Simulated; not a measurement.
# Os2O: one candidate structure, part 3 of 3

Where does Os2O go from the start given, 2H molybdenite type (P6_3/mmc, No. 194)?

DFT PBE, scalar-relativistic, plane waves, PAW. The steps go on from the part before.

**4. The relaxation**

Input file input.yaml:

```yaml
crystal:
  lattice:
    - [2.7467136889, 0.0, 0.0]
    - [-1.3733568445, 2.3787238316, 0.0]
    - [0.0, 0.0, 11.1290337554]
  atoms:
    - { symbol: Os, position: [0.3333333333, 0.6666666667, 0.5919512119] }
    - { symbol: Os, position: [0.6666666667, 0.3333333333, 0.0919512119] }
    - { symbol: Os, position: [0.3333333333, 0.6666666667, 0.9080487881] }
    - { symbol: Os, position: [0.6666666667, 0.3333333333, 0.4080487881] }
    - { symbol: O, position: [0.3333333333, 0.6666666667, 0.25] }
    - { symbol: O, position: [0.6666666667, 0.3333333333, 0.75] }
basis:
  ecutwfc: 420
kpoints:
  mp_grid: { grid: [18, 18, 4] }
hamiltonian:
  xc: pbe
scf:
  occupations: { method: gaussian, width: 0.1 }
output:
  forces: true
  stress: true
  eigenvalues: true
  write_density: true
  write_potential: true
  elf: true
  volumetric_format: npy
relax:
  adjacent_minimum: "off"
  f_tol: 0.01
  max_steps: 80
  cell: { stress_tol: 0.05 }
```

The run is started by

```console
dft run input.yaml --threads 1 --pin off --max-ram 2560MiB --backend cpu --events-out ev --progress --plain --runs-dir out
```

Output:

```text
Warning: RAYON_NUM_THREADS=1 ignored (pool sized by the plan → 1); use --threads N
Engine: dft, x86_64-unknown-linux-gnu
Pseudopotentials: kind: paw
Pseudopotential: Os, paw, valence charge 16, recommended cutoff 420 eV (normal), Os.paw
Pseudopotential: O, paw, valence charge 6, recommended cutoff 420 eV (normal), O.paw
Functional definition: PBE
  parameter kappa = 0.804
  parameter beta = 0.06672455060314922
  exchange = pbe_x(kappa = kappa, mu = beta*pi^2/3)
  correlation = pbe_c(beta = beta)
Crystal: 6 atoms, lattice volume = 72.713 Å³
Basis set: ecut = 420 eV, 1411 PW (Γ), exchange–correlation on 40×40×150 points (8 copies of the dense FFT grid, shifted against one another)
Bands: 46, of which v1, the nominal top of the filled ones, is band 38 counted from 1 (37 counted from 0)
Symmetry: 24 space group operations
Space group: P63/mmc (ITA 194), of the structure as read, at distance tolerance 4.2e-5 Å
k-points: 111 of 1296
Non-local potential: Os, projectors of the file, l = 0: 3, l = 1: 2, l = 2: 2, l = 3: 1
Non-local potential: O, projectors of the file, l = 0: 2, l = 1: 2, l = 2: 1
PAW form: soft (Blöchl's): semilocal exchange-correlation on the pseudo side does not see the compensation charge
PAW one-centre angular grid: Os, 590 points (default); XC on 64 Gauss nodes
PAW one-centre angular grid: O, 110 points (default); XC on 64 Gauss nodes
Initial density: superposition of atomic densities (neutral atoms: chi_scale 0, normalization atom), corrected by the library's trained network
Initial wavefunctions: pseudopotential atomic-orbital guess
Functional: x = pbe(κ = 0.804, μ = 0.2195149727645171), c = pbe(β = 0.06672455060314922)
SCF iter   1: F=—  HF=-46666.656213 eV  |F-HF|=—  |Δ(HF+E_count)|=         —  Δρ=1.17e-2  dr2=7.14e-2  ethr=1.77e-3  ⟨swp⟩=5.7  Hψ=17553  notcnv=0
preconditioner: auto → Kerker (q_TF=auto, 2.748 Å⁻¹)  [metal: Δε(μ)=0.011 eV  Ē_g=7.366 eV  σ=0.100 eV  W_gap=0.06  n_scr=26 (ndim 8)  ℏωp=28.9 eV  f_vac=0.000  D(μ)=4.72/eV (n_scr^D=54)]
SCF iter   2: F=—  HF=-46666.650337 eV  |F-HF|=—  |Δ(HF+E_count)|=   5.88e-3  Δρ=6.71e-3  dr2=2.44e-2  ethr=9.40e-5  ⟨swp⟩=1.6  Hψ=6312  notcnv=0
SCF iter   3: F=—  HF=-46666.648562 eV  |F-HF|=—  |Δ(HF+E_count)|=   1.78e-3  Δρ=8.51e-4  dr2=3.53e-4  ethr=3.21e-5  ⟨swp⟩=2.0  Hψ=7508  notcnv=0
SCF iter   4: F=—  HF=-46666.648572 eV  |F-HF|=—  |Δ(HF+E_count)|=   1.07e-5  Δρ=2.40e-4  dr2=4.82e-5  ethr=4.64e-7  ⟨swp⟩=2.3  Hψ=8027  notcnv=0
SCF iter   5: F=—  HF=-46666.648562 eV  |F-HF|=—  |Δ(HF+E_count)|=   9.99e-6  Δρ=6.45e-5  dr2=5.37e-6  ethr=6.34e-8  ⟨swp⟩=2.2  Hψ=6992  notcnv=0
SCF iter   6: F=—  HF=-46666.648562 eV  |F-HF|=—  |Δ(HF+E_count)|=   2.74e-8  Δρ=1.86e-5  dr2=7.97e-7  ethr=7.06e-9  ⟨swp⟩=2.2  Hψ=7209  notcnv=0
SCF iter   7: F=-46666.648562 eV  HF=-46666.648562 eV  |F-HF|=5.15e-8  |Δ(HF+E_count)|=   1.31e-7  Δρ=5.84e-6  dr2=6.85e-8  ethr=1.32e-10  ⟨swp⟩=9.5  Hψ=33576  notcnv=0
SCF 1 converged in 7 iterations: F = -46666.648562 eV  dr2 = 6.85e-8
relax step   1: F+E_penalty+E_count = -46666.64856214 eV  Δ(F+E_penalty+E_count) = +0.000e0 eV  max|allowed force component| = 1.875e-1 eV/Å  Δτ_max = 0.0000 Å  P = -0.806 GPa  Ω = 72.713 Å³  (7 SCF iters, dr2 threshold 1.00e-7 eV, accepted)
Crystal: 6 atoms, lattice volume = 72.390 Å³
Initial density: handed on by an earlier stage of this run
Initial wavefunctions: those handed on with the density
iter 1 solved again at ethr=5.57e-6 eV; its pass at ethr=3.10e-3 eV (dr2=4.23e-3 eV) is discarded
SCF iter   1: F=—  HF=-46666.649419 eV  |F-HF|=—  |Δ(HF+E_count)|=         —  Δρ=1.65e-3  dr2=4.70e-3  ethr=5.57e-6  ⟨swp⟩=2.1  Hψ=17918  notcnv=0
preconditioner: auto → Kerker (q_TF=auto, 2.751 Å⁻¹)  [metal: Δε(μ)=0.009 eV  Ē_g=7.383 eV  σ=0.100 eV  W_gap=0.05  n_scr=26 (ndim 8)  ℏωp=28.9 eV  f_vac=0.000  D(μ)=4.66/eV (n_scr^D=54)]
SCF iter   2: F=—  HF=-46666.648730 eV  |F-HF|=—  |Δ(HF+E_count)|=   6.89e-4  Δρ=1.02e-3  dr2=2.19e-3  ethr=5.57e-6  ⟨swp⟩=1.0  Hψ=5106  notcnv=0
SCF iter   3: F=—  HF=-46666.648197 eV  |F-HF|=—  |Δ(HF+E_count)|=   5.33e-4  Δρ=2.01e-4  dr2=6.14e-5  ethr=2.88e-6  ⟨swp⟩=2.0  Hψ=7349  notcnv=0
SCF iter   4: F=—  HF=-46666.648182 eV  |F-HF|=—  |Δ(HF+E_count)|=   1.47e-5  Δρ=5.84e-5  dr2=9.93e-6  ethr=8.08e-8  ⟨swp⟩=2.3  Hψ=7284  notcnv=0
SCF iter   5: F=—  HF=-46666.648180 eV  |F-HF|=—  |Δ(HF+E_count)|=   1.68e-6  Δρ=2.08e-5  dr2=6.56e-7  ethr=1.31e-8  ⟨swp⟩=2.0  Hψ=6737  notcnv=0
SCF iter   6: F=-46666.648180 eV  HF=-46666.648180 eV  |F-HF|=1.44e-9  |Δ(HF+E_count)|=   4.62e-8  Δρ=6.12e-6  dr2=3.03e-8  ethr=7.89e-10  ⟨swp⟩=9.0  Hψ=32483  notcnv=0
SCF 2 converged in 6 iterations: F = -46666.648180 eV  dr2 = 3.03e-8
relax step   2: F+E_penalty+E_count = -46666.64818018 eV  Δ(F+E_penalty+E_count) = +3.820e-4 eV  max|allowed force component| = 2.244e-1 eV/Å  Δτ_max = 0.0080 Å  P = +1.499 GPa  Ω = 72.390 Å³  energy of the carried Pulay correction = +7.514e-4 eV  (6 SCF iters, dr2 threshold 6.00e-7 eV, rejected (line search))
Crystal: 6 atoms, lattice volume = 72.634 Å³
iter 1 solved again at ethr=2.15e-6 eV; its pass at ethr=3.10e-3 eV (dr2=1.63e-3 eV) is discarded
SCF iter   1: F=—  HF=-46666.650985 eV  |F-HF|=—  |Δ(HF+E_count)|=         —  Δρ=9.17e-4  dr2=1.78e-3  ethr=2.15e-6  ⟨swp⟩=2.4  Hψ=18319  notcnv=0
preconditioner: auto → Kerker (q_TF=auto, 2.749 Å⁻¹)  [metal: Δε(μ)=0.008 eV  Ē_g=7.356 eV  σ=0.100 eV  W_gap=0.05  n_scr=26 (ndim 8)  ℏωp=28.9 eV  f_vac=0.000  D(μ)=4.73/eV (n_scr^D=54)]
SCF iter   2: F=—  HF=-46666.650748 eV  |F-HF|=—  |Δ(HF+E_count)|=   2.37e-4  Δρ=5.76e-4  dr2=8.64e-4  ethr=2.15e-6  ⟨swp⟩=1.0  Hψ=5106  notcnv=0
SCF iter   3: F=—  HF=-46666.650550 eV  |F-HF|=—  |Δ(HF+E_count)|=   1.98e-4  Δρ=1.31e-4  dr2=2.47e-5  ethr=1.14e-6  ⟨swp⟩=2.0  Hψ=7347  notcnv=0
SCF iter   4: F=—  HF=-46666.650548 eV  |F-HF|=—  |Δ(HF+E_count)|=   1.96e-6  Δρ=3.63e-5  dr2=3.51e-6  ethr=3.25e-8  ⟨swp⟩=2.6  Hψ=7660  notcnv=0
SCF iter   5: F=—  HF=-46666.650547 eV  |F-HF|=—  |Δ(HF+E_count)|=   6.89e-7  Δρ=1.25e-5  dr2=1.75e-7  ethr=4.62e-9  ⟨swp⟩=2.0  Hψ=7034  notcnv=0
SCF iter   6: F=—  HF=-46666.650547 eV  |F-HF|=—  |Δ(HF+E_count)|=   1.02e-9  Δρ=3.56e-6  dr2=9.89e-9  ethr=2.30e-10  ⟨swp⟩=2.0  Hψ=7423  notcnv=0
SCF iter   7: F=—  HF=-46666.650547 eV  |F-HF|=—  |Δ(HF+E_count)|=   2.07e-9  Δρ=7.42e-7  dr2=3.16e-10  ethr=1.30e-11  ⟨swp⟩=2.0  Hψ=7556  notcnv=0
SCF iter   8: F=-46666.650547 eV  HF=-46666.650547 eV  |F-HF|=3.64e-11  |Δ(HF+E_count)|=  1.09e-10  Δρ=1.52e-7  dr2=1.24e-11  ethr=1.00e-12  ⟨swp⟩=6.0  Hψ=22849  notcnv=0
SCF 3 converged in 8 iterations: F = -46666.650547 eV  dr2 = 1.24e-11
relax step   3: F+E_penalty+E_count = -46666.65054740 eV  Δ(F+E_penalty+E_count) = -1.985e-3 eV  max|allowed force component| = 1.490e-3 eV/Å  Δτ_max = 0.0039 Å  P = -0.063 GPa  Ω = 72.634 Å³  energy of the carried Pulay correction = +1.853e-4 eV  (8 SCF iters, accepted)
[... 12 lines left out ...]
relax step   4: F+E_penalty+E_count = -46666.65058983 eV  Δ(F+E_penalty+E_count) = -4.244e-5 eV  max|allowed force component| = 3.451e-5 eV/Å  Δτ_max = 0.0000 Å  P = +0.014 GPa  Ω = 72.616 Å³  energy of the carried Pulay correction = +2.249e-4 eV  (6 SCF iters, accepted)
[... 16 lines left out ...]
relax step   5: F+E_penalty+E_count = -46666.65037795 eV  Δ(F+E_penalty+E_count) = +2.119e-4 eV  max|allowed force component| = 3.054e-5 eV/Å  Δτ_max = 0.0000 Å  P = +0.011 GPa  Ω = 72.616 Å³  stress off target by 5.23e-2 GPa  SCF on the basis re-selected at this cell (its energy is not comparable with the rows above)  (8 SCF iters)
[... 13 lines left out ...]
relax step   6: F+E_penalty+E_count = -46666.65037303 eV  Δ(F+E_penalty+E_count) = +4.917e-6 eV  max|allowed force component| = 5.754e-4 eV/Å  Δτ_max = 0.0000 Å  P = +0.009 GPa  Ω = 72.618 Å³  energy of the carried Pulay correction = -7.396e-6 eV  (6 SCF iters, accepted)
iter 1 solved again at ethr=6.62e-8 eV; its pass at ethr=3.10e-3 eV (dr2=5.03e-5 eV) is discarded
SCF iter   1: F=—  HF=-46666.650351 eV  |F-HF|=—  |Δ(HF+E_count)|=         —  Δρ=9.80e-5  dr2=1.43e-7  ethr=6.62e-8  ⟨swp⟩=3.9  Hψ=30989  notcnv=0
SCF iter   2: F=—  HF=-46666.650363 eV  |F-HF|=—  |Δ(HF+E_count)|=   1.16e-5  Δρ=4.98e-5  dr2=3.71e-8  ethr=1.89e-10  ⟨swp⟩=2.1  Hψ=8541  notcnv=0
iter 3 did not close the SCF: its close was put off for the readings that it lacked (scf_convergence_deferred on its scf_iter line)
SCF iter   3: F=-46666.650370 eV  HF=-46666.650370 eV  |F-HF|=6.55e-11  |Δ(HF+E_count)|=   6.84e-6  Δρ=3.03e-7  dr2=3.16e-11  ethr=4.88e-11  ⟨swp⟩=2.0  Hψ=6352  notcnv=0
iter 4 did not close the SCF: its close was put off for the readings that it lacked (scf_convergence_deferred on its scf_iter line)
SCF iter   4: F=-46666.650370 eV  HF=-46666.650370 eV  |F-HF|=7.28e-12  |Δ(HF+E_count)|=  9.46e-11  Δρ=1.20e-7  dr2=6.60e-12  ethr=1.00e-12  ⟨swp⟩=1.2  Hψ=5201  notcnv=0
iter 5 did not close the SCF: its close was put off for the readings that it lacked (scf_convergence_deferred on its scf_iter line)
SCF iter   5: F=-46666.650370 eV  HF=-46666.650370 eV  |F-HF|=0.00e0  |Δ(HF+E_count)|=  1.46e-11  Δρ=2.28e-8  dr2=2.79e-13  ethr=1.00e-12  ⟨swp⟩=1.0  Hψ=5106  notcnv=0
iter 6 did not close the SCF: its close was put off for the readings that it lacked (scf_convergence_deferred on its scf_iter line)
SCF iter   6: F=-46666.650370 eV  HF=-46666.650370 eV  |F-HF|=0.00e0  |Δ(HF+E_count)|=  7.28e-12  Δρ=6.69e-9  dr2=2.97e-14  ethr=1.00e-12  ⟨swp⟩=1.0  Hψ=5106  notcnv=0
SCF iter   7: F=-46666.650370 eV  HF=-46666.650370 eV  |F-HF|=1.46e-11  |Δ(HF+E_count)|=  2.18e-11  Δρ=2.09e-9  dr2=2.44e-15  ethr=1.00e-12  ⟨swp⟩=3.0  Hψ=16767  notcnv=0
SCF 7 converged in 7 iterations: F = -46666.650370 eV  dr2 = 2.44e-15
relax step   7: F+E_penalty+E_count = -46666.65036978 eV  Δ(F+E_penalty+E_count) = +3.247e-6 eV  max|allowed force component| = 5.778e-4 eV/Å  Δτ_max = 0.0000 Å  P = +0.009 GPa  Ω = 72.618 Å³  stress off target by 2.56e-2 GPa  SCF on the basis re-selected at this cell (its energy is not comparable with the rows above)  (7 SCF iters)
basis re-selected at this cell: Δ(F+E_penalty+E_count) = +3.247e-6 eV, ΔP = +0.000 GPa vs the last step (what re-selecting the basis moved, of the pressure what is left beyond the Pulay correction that the steps carried, after the strain that the cell walked since its last selection, with what the two solves' SCF thresholds leave and, on support functions, any second-order correction that the steps lacked; it is no measure of the basis error at this ecutwfc). This SCF's stress stands 2.56e-2 GPa from its target on what of the cell is left free (relax.cell.stress_tol is 5.00e-2 GPa) and its largest allowed force component is 5.78e-4 eV/Å (relax.f_tol is 1.00e-2 eV/Å): within both
SCF converged after 7 iterations
Free energy (F): -46666.650370 eV
Harris-Foulkes:  -46666.650370 eV  (|F-HF|=1.46e-11)
Internal energy: -46666.626697 eV  (E = F + TS)
E sigma→0 (E₀):  -46666.638534 eV
Entropy (-TS):   -0.023672 eV (-3.945 meV/atom)
Fermi energy:    21.870058 eV
--- Per-component energies (eV) ---
  E_band       = -393.580629
  E_kinetic    = 2596.837980
  E_local      = -4271.465461  (includes V_loc(G=0)·N_el)
  E_nonlocal   = 87.833944
  E_hartree    = 1710.685277
  E_xc         = -1212.038282
  E_vxc        = -1321.394981  (∫ρ·V_xc dr)
  E_paw        = -36361.042903  (= ΣΔE_a)
  E_vpaw       = -906.766823  (= ΣTr[D̂ρ^β])
  E_aug_tail   = 0.004156  (compensation charges beyond the density's cutoff)
  E_ewald      = -9217.441408
  E_smearing   = -0.023672  (= −TS)
  E_closure    = 0.000000  (closes the sum)
  Σ components = -46666.650370   (vs F -46666.650370, Δ=0.00e0)
--- Forces (eV/Å), atoms counted from 1 ---
  atom   1  Os     0.00000000    -0.00000000    -0.00057782
  atom   2  Os    -0.00000000     0.00000000    -0.00057782
  atom   3  Os     0.00000000    -0.00000000     0.00057782
  atom   4  Os     0.00000000     0.00000000     0.00057782
  atom   5  O     -0.00000000     0.00000000     0.00000000
  atom   6  O      0.00000000    -0.00000000     0.00000000
  max |Σ_I F_I| component: 4.63e-17 eV/Å
--- Stress (GPa, compression-positive) ---
        0.000875      -0.000000      -0.000000
       -0.000000       0.000875      -0.000000
        0.000000       0.000000       0.025568
  P = ⅓ Tr σ = 0.0091 GPa (0.091 kbar)
--- Band table (eV; the first three rows and the last of 111) ---
  k-point 0: bands = ["-65.0743", "-65.0739", "-64.9821", "-64.9818", "-24.9703", "-24.9509", "-24.1981", "-24.1765", "-24.1408", "-24.1408", "-24.1398", "-24.1398", "-23.9990", "-23.9990", "-23.9980", "-23.9980", "1.8536", "1.9360", "11.3779", "12.9011", "12.9828", "14.2091", "16.8643", "17.6659", "17.6830", "17.6830", "18.2961", "18.2961", "18.4540", "18.4540", "18.7187", "18.7187", "18.8018", "19.0359", "19.0359", "19.1524", "20.2351", "20.2351", "21.2237", "21.2237", "22.3097", "22.3097", "23.0668", "23.0668", "23.1144", "23.1144"]
  k-point 1: bands = ["-65.0742", "-65.0740", "-64.9821", "-64.9818", "-24.9676", "-24.9538", "-24.1949", "-24.1796", "-24.1406", "-24.1406", "-24.1400", "-24.1400", "-23.9989", "-23.9989", "-23.9982", "-23.9982", "1.8654", "1.9237", "11.4980", "12.3488", "13.5030", "14.1422", "16.9539", "17.5195", "17.7318", "17.7318", "18.0956", "18.0956", "18.5884", "18.5884", "18.7068", "18.7068", "18.8490", "19.0934", "19.1844", "19.1844", "19.9886", "19.9886", "21.4590", "21.4590", "22.1796", "22.1796", "23.0865", "23.0865", "23.1155", "23.1155"]
  k-point 2: bands = ["-65.0741", "-65.0741", "-64.9819", "-64.9819", "-24.9608", "-24.9608", "-24.1872", "-24.1872", "-24.1403", "-24.1403", "-24.1403", "-24.1403", "-23.9985", "-23.9985", "-23.9985", "-23.9985", "1.8944", "1.8944", "11.8397", "11.8397", "13.9170", "13.9170", "17.2085", "17.2085", "17.8747", "17.8747", "17.8747", "17.8747", "18.6701", "18.6701", "18.6701", "18.6701", "18.9661", "18.9661", "19.5565", "19.5565", "19.5565", "19.5565", "21.8562", "21.8562", "21.8562", "21.8562", "23.1102", "23.1102", "23.1102", "23.1102"]
  k-point 110: bands = ["-64.9667", "-64.9667", "-64.9664", "-64.9664", "-24.7751", "-24.7751", "-24.7711", "-24.7711", "-24.7066", "-24.7066", "-24.4250", "-24.4250", "-24.2644", "-24.2644", "-24.2562", "-24.2562", "3.1625", "3.1625", "14.8487", "14.8487", "14.9697", "14.9697", "15.1910", "15.1910", "16.4264", "16.4264", "16.6789", "16.6789", "17.5969", "17.5969", "18.6260", "18.6260", "19.9231", "19.9231", "20.1042", "20.1042", "22.7639", "22.7639", "22.8079", "22.8079", "22.8607", "22.8607", "23.0650", "23.0650", "28.4530", "28.4530"]
--- Relaxed structure (5 steps of the walk, 4 accepted, 2 SCFs on fresh bases) ---
  F+E_penalty+E_count = -46666.65036978 eV   max|allowed force component| = 5.778e-4 eV/Å   (the final SCF, on the basis selected at the relaxed cell)
  cell:  # Å, volume = 72.6175 Å³
    - [2.746538512511847, 2.8865721979587708e-11, -6.7291115564873145e-31]
    - [-1.373269256280922, 2.378572124293151, -5.528163589427418e-20]
    - [-8.216363340840181e-33, -2.586391844919161e-19, 11.115765840854799]
  atoms:
    - { symbol: Os, position: [0.3333333333333333, 0.6666666666666667, 0.5916077633849977] }
    - { symbol: Os, position: [0.6666666666666666, 0.33333333333333337, 0.09160776338499768] }
    - { symbol: Os, position: [0.3333333333333333, 0.6666666666666667, 0.9083922366150022] }
    - { symbol: Os, position: [0.6666666666666666, 0.33333333333333337, 0.40839223661500235] }
    - { symbol: O, position: [0.3333333333333333, 0.6666666666666667, 0.25] }
    - { symbol: O, position: [0.6666666666666666, 0.33333333333333337, 0.75] }
```

It took 78 s on 1 thread of Intel Xeon 6975P-C (Granite Rapids), shared host; peak memory 0.59 GiB.

Relaxation path:

```
step  E - E(step 1) (eV/cell)  largest force component (eV/Å)  pressure (GPa)  volume (Å³)
   1                   0.0000                          0.1875           -0.81        72.71
   2                   0.0004                          0.2244            1.50        72.39
   3                  -0.0020                          0.0015           -0.06        72.63
   4                  -0.0020                          0.0000            0.01        72.62
   5                  -0.0018                          0.0000            0.01        72.62
   6                  -0.0018                          0.0006            0.01        72.62
   7                  -0.0018                          0.0006            0.01        72.62
```

Step 1 is the start. Steps 5, 7 each repeat the geometry before them on a plane-wave basis chosen anew, so the energy can jump there without any move. Step 2 was tried and not accepted.

|  | before | after | change |
| --- | --- | --- | --- |
| a (Å) | 2.747 | 2.747 | 0.0 % |
| b (Å) | 2.747 | 2.747 | 0.0 % |
| c (Å) | 11.129 | 11.116 | -0.1 % |
| volume (Å³/atom) | 12.12 | 12.10 | -0.1 % |
| shortest distance (Å) | 2.368 | 2.369 | +0.1 % |
| space group (0.01 Å) | P6_3/mmc | P6_3/mmc | same |

The run keeps the 24 symmetry operations of the start, so it could not have lowered the symmetry.

Density in a lattice plane of the grid's cell (edges 2.75 and 11.12 Å, at 0.333 of the third edge), which holds Os and O.

Values in e/Å³, 12 rows by 6 columns:
```
1.08 1.94 1.18 0.46 0.34 0.46
0.34 0.37 0.35 0.40 0.50 0.40
0.43 0.14 0.47 3.56 7.38 3.62
0.34 0.37 0.35 0.40 0.50 0.40
1.08 1.94 1.18 0.46 0.34 0.46
0.47 0.42 0.47 0.63 0.74 0.63
1.08 0.45 1.19 6.10 7.86 5.94
0.34 0.27 0.35 0.88 1.61 0.89
0.43 0.74 0.47 0.18 0.12 0.18
0.34 0.27 0.35 0.88 1.61 0.89
1.08 0.45 1.19 6.10 7.86 5.94
0.47 0.42 0.47 0.63 0.74 0.63
```
Columns run along the first of these edges and rows up along the second, over one cell in 6 and 12 even steps from the bottom left corner. Atoms in the plane (fractional): Os at (0.67, 0.09), Os at (0.67, 0.41), O at (0.67, 0.75).

ELF in the same plane.

Ten even steps from '0' (0.07) to '9' (0.81):
```
233333
454222
121121
202898
606949
202898
121121
454222
233333
434323
233787
444848
121575
242000
686101
242000
121575
444848
233787
434323
```
Columns run along the first of these edges and rows up along the second, over one cell in 6 and 20 even steps from the bottom left corner. Atoms in the plane (fractional): Os at (0.67, 0.09), Os at (0.67, 0.41), O at (0.67, 0.75).

Both are smooth fields of the valence electrons: close to the nuclei they are not physical.

Outside the cores ELF peaks at 0.84 beside O, off the lines to its neighbours, 0.6 Å from O; 0.49 on the Os–Os line, 1.3 Å from Os.

**5. Results**

What follows sums up all 3 parts. Changes of volume or cell count from the first structure of part 1.

Formation energies count from the elements, computed with the same settings in runs not shown here.

| quantity | value |
| --- | --- |
| cell | a = 2.747 Å, b = 2.747 Å, c = 11.116 Å, α = 90.00°, β = 90.00°, γ = 120.00° |
| space group | P6_3/mmc (No. 194) |
| volume | 12.10 Å³/atom |
| gap on the mesh | none (metal) |
| formation energy from the elements | +0.248 eV/atom |

In words: The space group stayed P6_3/mmc, and from the first guess the volume went from 10.70 to 12.10 Å³/atom. The formation energy of +0.25 eV/atom is positive, so the elements lie lower than this structure; another structure of the compound can lie lower. Spin-orbit coupling is left out for Os. A spin-polarised run here lost its starting moments, which speaks against magnetism, though one start doesn't rule it out.
